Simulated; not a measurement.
# Nb3Al2N: the cost of one run

Program: an electronic-structure code. Level of theory: DFT PBE, scalar-relativistic, plane waves, PAW. These are calculated values, not measurements.

**1. The starting structure**

The structure is tetragonal, space group P-4m2 (No. 115). Conventional cell: a = 2.927 Å, b = 2.927 Å, c = 11.530 Å, α = 90.00°, β = 90.00°, γ = 90.00°. Al (site symmetry 2mm) is surrounded by 6 Nb at 2.83 to 3.01 Å and 4 Al at 2.93 Å and 2 N at 3.01 Å. Nb (site symmetry -4m2) is surrounded by 4 N at 2.07 Å. Nb (site symmetry 2mm) is surrounded by 4 Al at 2.83 Å and 8 Nb at 2.93 to 3.17 Å. Around N (site symmetry -4m2) lie 4 Nb at 2.07 Å.

Structure file:

```xyz
6
Lattice="2.9265 0.0000 0.0000 0.0000 2.9265 0.0000 0.0000 0.0000 11.5301" Properties=species:S:1:pos:R:3 pbc="T T T"
Al    0.0000    1.4633    8.9012
Al    1.4633    0.0000    2.6289
Nb    1.4633    1.4633    0.0000
Nb    0.0000    1.4633    4.5617
Nb    1.4633    0.0000    6.9684
N     0.0000    0.0000    0.0000
```

The cell was relaxed beforehand at this level, from a database cell with other species swapped in; it is a trial structure. At a tolerance of 0.05 Å it has space group P-4m2 (No. 115); it has 16.46 Å³/atom, an uncorrected energy of -0.21 eV/atom over the elements.

**2. Electronic structure at the relaxed geometry**

File input.yaml:

```yaml
crystal:
  lattice:
    - [2.9265400212, 0.0, 0.0]
    - [0.0, 2.9265400212, 0.0]
    - [0.0, 0.0, 11.5300734403]
  atoms:
    - { symbol: Al, position: [0.0, 0.5, 0.7719961994] }
    - { symbol: Al, position: [0.5, 0.0, 0.2280038006] }
    - { symbol: Nb, position: [0.5, 0.5, 0.0] }
    - { symbol: Nb, position: [0.0, 0.5, 0.3956314782] }
    - { symbol: Nb, position: [0.5, 0.0, 0.6043685218] }
    - { symbol: "N", position: [0.0, 0.0, 0.0] }
basis:
  ecutwfc: 420
kpoints:
  mp_grid: { grid: [12, 12, 4] }
  band_path:
    path:
      - [[0.0, 0.0, 0.0], [0.0, 0.5, 0.0], [0.5, 0.5, 0.0], [0.0, 0.0, 0.0], [0.0, 0.0, 0.5], [0.0, 0.5, 0.5], [0.5, 0.5, 0.5], [0.0, 0.0, 0.5]]
      - [[0.0, 0.5, 0.0], [0.0, 0.5, 0.5]]
      - [[0.5, 0.5, 0.0], [0.5, 0.5, 0.5]]
    npoints: 14
hamiltonian:
  xc: pbe
scf:
  occupations: { method: gaussian, width: 0.1 }
  n_extra_bands: 15
output:
  forces: true
  stress: true
  eigenvalues: true
  populations: true
  dos: { projected: true, de: 0.02, nscf_kmesh: { grid: [15, 15, 5] } }
  bader: true
  write_density: true
  write_potential: true
  elf: true
  volumetric_format: npy
```

Started as:

```bash
dft run input.yaml --threads 1 --pin off --max-ram 2560MiB --backend cpu --events-out ev --progress --plain --runs-dir out
```

What time and memory should one allow on 1 thread of Intel Xeon 6975P-C (Granite Rapids), shared host?

About 79 s, with a peak of 0.63 GiB.
